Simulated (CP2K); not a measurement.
# A workflow on CH3AlBNO (SMILES B[N]1[AlH][C]1=O)

Wanted: a geometry optimisation (PM6), then the harmonic vibrations of CH3AlBNO. 

The results are computed with CP2K 2026.2.

2 further runs of the same task are left out: 1 that didn't finish, 1 set aside as unsound or not needed.

### Step 1. The molecule

CH3AlBNO has 8 atoms, charge 0, and is taken as a singlet. SMILES: `B[N]1[AlH][C]1=O`. All atoms were displaced at random from a relaxed shape. The run starts from this shape.

Bond lengths: B1–N2 1.421 Å, N2–Al3 1.848 Å, N2–C4 1.477 Å, Al3–C4 1.991 Å, C4–O5 1.190 Å, B1–H6 1.111 Å, B1–H7 1.187 Å, Al3–H8 1.565 Å. Some angles: B1–N2–Al3 164.3°, B1–N2–C4 123.1°, Al3–N2–C4 72.6°, N2–Al3–C4 45.1°, N2–C4–Al3 62.3°, N2–C4–O5 134.2°, Al3–C4–O5 163.5°, N2–B1–H6 118.0°, N2–B1–H7 115.1°, N2–Al3–H8 156.5°.

### Step 2. A structure relaxation at PM6 (run 1)

Input file run.inp:

```
&GLOBAL
    PROJECT_NAME run
    RUN_TYPE GEO_OPT
    PRINT_LEVEL LOW
&END GLOBAL

&MOTION
    &GEO_OPT
        OPTIMIZER LBFGS
        MAX_ITER 100
        MAX_FORCE 1.0E-04
        RMS_FORCE 6.7E-05
    &END GEO_OPT
    &PRINT
        &TRAJECTORY
            &EACH
                GEO_OPT 1
            &END EACH
        &END TRAJECTORY
        &FORCES ON
            &EACH
                GEO_OPT 1
            &END EACH
        &END FORCES
        &RESTART OFF
        &END RESTART
        &RESTART_HISTORY OFF
        &END RESTART_HISTORY
    &END PRINT
&END MOTION

&FORCE_EVAL
    METHOD Quickstep
    &DFT
        CHARGE 0
        MULTIPLICITY 1
        &QS
            METHOD PM6
            EPS_DEFAULT 1.0E-10
            &SE
                &COULOMB
                    CUTOFF [angstrom] 50
                    RC_RANGE [angstrom] 0
                &END COULOMB
                &EXCHANGE
                    CUTOFF [angstrom] 50
                    RC_RANGE [angstrom] 0
                &END EXCHANGE
            &END SE
        &END QS
        &POISSON
            PERIODIC NONE
            POISSON_SOLVER ANALYTIC
        &END POISSON
        &SCF
            SCF_GUESS ATOMIC
            EPS_SCF 1.0E-07
            MAX_SCF 150
            ADDED_MOS 2
            &DIAGONALIZATION
                ALGORITHM STANDARD
            &END DIAGONALIZATION
            &MIXING
                METHOD DIRECT_P_MIXING
                ALPHA 0.4
            &END MIXING
        &END SCF
        &PRINT
            &MOMENTS
                PERIODIC F
                REFERENCE COM
                MAX_MOMENT 1
            &END MOMENTS
            &MULLIKEN OFF
            &END MULLIKEN
            &HIRSHFELD OFF
            &END HIRSHFELD
        &END PRINT
    &END DFT
    &SUBSYS
        &CELL
            ABC [angstrom] 15.9 17.3 14
            PERIODIC NONE
        &END CELL
        &COORD
            B      7.035666    10.432906     6.833244
            N      7.718287     9.199276     7.011886
            Al     8.166789     7.462380     7.453958
            C      9.103580     8.970938     6.553856
            O      9.915979     9.641718     6.000138
            H      5.984021    10.502982     7.184044
            H      7.667182    11.285836     6.301940
            H      7.932696     6.014165     7.999862
        &END COORD
    &END SUBSYS
&END FORCE_EVAL
```

Launch:

```
$ OMP_NUM_THREADS=1 cp2k.psmp -i run.inp -o run.out
```

Standard output:

```text
CP2K| version string:                                       CP2K version 2026.2
[...]
 GLOBAL| Method name                                                        CP2K
[...]
 GLOBAL| Run type                                                        GEO_OPT
[...]
                             - Atoms:                                          8
[...]
                             - Spherical basis functions:                     28
[...]
 Number of electrons:                                                         24
[...]
     1 P_Mix/Diag. 0.40E+00    0.0     0.74570318       -21.0907335998 -2.11E+01
[...]
  *** SCF run converged in    23 steps ***
[...]
 ENERGY| Total FORCE_EVAL ( QS ) energy [hartree]            -27.118996330553458
[...]
 OPT| Step number                                                              1
[...]
 OPT| Total energy [hartree]                                      -27.1242726591
[...]
 OPT| Step number                                                             33
[...]
 OPT| Total energy [hartree]                                      -27.1323881994
[...]
 OPT| Step number                                                             34
[...]
 OPT| Total energy [hartree]                                      -27.1323882894
[...]
 ***                    GEOMETRY OPTIMIZATION COMPLETED                      ***
[...]
     9 DIIS/Diag.  0.56E-07    0.0     0.00000009       -27.1323882894 -7.03E-13
  *** SCF run converged in     9 steps ***
  Core-core repulsion energy [eV]:                           1367.92708465615033
  Core Hamiltonian energy [eV]:                             -1201.05119018184996
  Two-electron integral energy [eV]:                        -1810.37145432460034
  Electronic energy [eV]:                                   -2106.23691734415024
  Total energy [eV]:                                         -738.30983268799969
  Atomic reference energy [eV]:                               739.62277254907565
  Heat of formation [kcal/mol]:                                30.27711486560055
[...]
 SE_DIPOLE| Moment [Debye]          2.27511478       4.93031212      -2.56217519
 SE_DIPOLE| Derivative [a.u.]       0.00000000       0.00000000       0.00000000
 ENERGY| Total FORCE_EVAL ( QS ) energy [hartree]            -27.132388289400126
[...]
```

It took 1.4 s on 1 thread of Arm Neoverse V1, shared host.

The path in brief:

```
step  energy from the first frame kept (eV)  largest force (eV/Å)
   1                                 0.0000                1.3649
   3                                -0.0364                0.5517
   5                                -0.0723                0.7138
   7                                -0.1117                0.6162
   9                                -0.1354                0.4474
  11                                -0.1575                0.6898
  13                                -0.1936                0.5412
  15                                -0.2124                0.4594
  17                                -0.2167                0.0805
  19                                -0.2185                0.2583
  21                                -0.2197                0.0552
  23                                -0.2202                0.0602
  25                                -0.2205                0.0288
  27                                -0.2207                0.0974
  29                                -0.2208                0.0236
  31                                -0.2208                0.0407
  33                                -0.2208                0.0075
  35                                -0.2208                0.0045
```

After the run. Bond lengths: B1–N2 1.415 Å, N2–Al3 1.767 Å, N2–C4 1.461 Å, Al3–C4 1.981 Å, C4–O5 1.186 Å, B1–H6 1.189 Å, B1–H7 1.189 Å, Al3–H8 1.543 Å. Some angles: B1–N2–Al3 144.1°, B1–N2–C4 140.9°, Al3–N2–C4 75.0°, N2–Al3–C4 45.5°, N2–C4–Al3 59.5°, N2–C4–O5 133.7°, Al3–C4–O5 166.8°, N2–B1–H6 119.5°, N2–B1–H7 119.3°, N2–Al3–H8 156.7°.

### Step 3. The harmonic vibrations at PM6 (run 2)

Input file mol.inp:

```
&FORCE_EVAL
   METHOD QUICKSTEP
   &DFT
      &QS
         METHOD PM6
         EPS_DEFAULT 1.0E-10
         &SE
            &COULOMB
               CUTOFF [angstrom] 50
               RC_RANGE [angstrom] 0
            &END
            &EXCHANGE
               CUTOFF [angstrom] 50
               RC_RANGE [angstrom] 0
            &END
         &END
      &END
      &POISSON
         PERIODIC NONE
         POISSON_SOLVER ANALYTIC
      &END
      ! SCF settings
      &SCF
         SCF_GUESS ATOMIC
         EPS_SCF 1.0E-08
         MAX_SCF 150
         ADDED_MOS 2
         &DIAGONALIZATION
            ALGORITHM STANDARD
         &END
         &MIXING
            METHOD DIRECT_P_MIXING
            ALPHA 0.4
         &END
      &END
      &PRINT
         &MOMENTS
            PERIODIC F
            REFERENCE COM
            MAX_MOMENT 1
         &END
         &MULLIKEN OFF
         &END
         &HIRSHFELD OFF
         &END
      &END
   &END
   ! atoms, cell and kinds
   &SUBSYS
      &CELL
         ABC 16.2 17.1 14.1
         PERIODIC NONE
      &END
      &COORD
         B      7.074285    10.096760     6.905740
         N      7.972396     9.004403     6.941737
         Al     8.161280     7.323198     7.453022
         C      9.334580     8.642531     6.555242
         O     10.217613     9.227548     6.021224
         H      5.982386     9.972258     7.360176
         H      7.427148    11.123744     6.421408
         H      7.742113     5.976256     8.078775
      &END
   &END
&END

! normal modes by finite differences
&VIBRATIONAL_ANALYSIS
   DX 0.005
   INTENSITIES T
   NPROC_REP 1
   &PRINT
      &PROGRAM_RUN_INFO ON
      &END
   &END
&END

&GLOBAL
   PROJECT mol
   RUN_TYPE VIBRATIONAL_ANALYSIS
   PRINT_LEVEL LOW
&END
```

Launch:

```
$ OMP_NUM_THREADS=1 cp2k.psmp mol.inp > mol.out
```

Standard output:

```text
CP2K| version string:                                       CP2K version 2026.2
[...]
 GLOBAL| Method name                                                        CP2K
[...]
 GLOBAL| Run type                                           VIBRATIONAL_ANALYSIS
[...]
                             - Atoms:                                          8
[...]
                             - Spherical basis functions:                     28
[...]
  Dipole moment [Debye]
    X=    0.00003032 Y=    0.00080854 Z=    0.01110306     Total=     0.01113251
 VIB|
[...]
 VIB|Frequency (cm^-1)  1.8449122416E+02    2.0603783017E+02    2.4670838736E+02
 VIB|IR int (KM/Mole)   1.0864059706E+01    1.1337865889E+00    3.6338697827E+01
[...]
 VIB|Frequency (cm^-1)  1.1711544576E+03    1.4012533532E+03    1.9221638861E+03
 VIB|IR int (KM/Mole)   2.2039313074E+01    7.5947523428E+02    6.6531619814E+02
[...]
 VIB|Frequency (cm^-1)  2.6337203043E+03    2.8463781181E+03    2.9338060872E+03
 VIB|IR int (KM/Mole)   2.1169081863E+01    9.8610454877E+00    7.8150273679E-01
[...]
```

Run time: 2.1 s. Hardware: 1 thread of Arm Neoverse V1, shared host.

### Step 4. Outcome

| quantity | value |
| --- | --- |
| run 1, PM6: total energy at the end | -27.13239 Eh |
| run 1, PM6: dipole moment | 6.00 D |
| run 1, PM6: heat of formation | 30.3 kcal/mol |
| run 2, PM6: lowest harmonic wavenumber | 184 cm⁻¹ |
| run 2, PM6: highest harmonic wavenumber | 2934 cm⁻¹ |
| run 2, PM6: zero-point energy | 117.0 kJ/mol |

**Reading.** The optimisation (run 1, PM6) took 34 steps. All 18 modes (run 2, PM6) are real, so the shape is a minimum at this level.
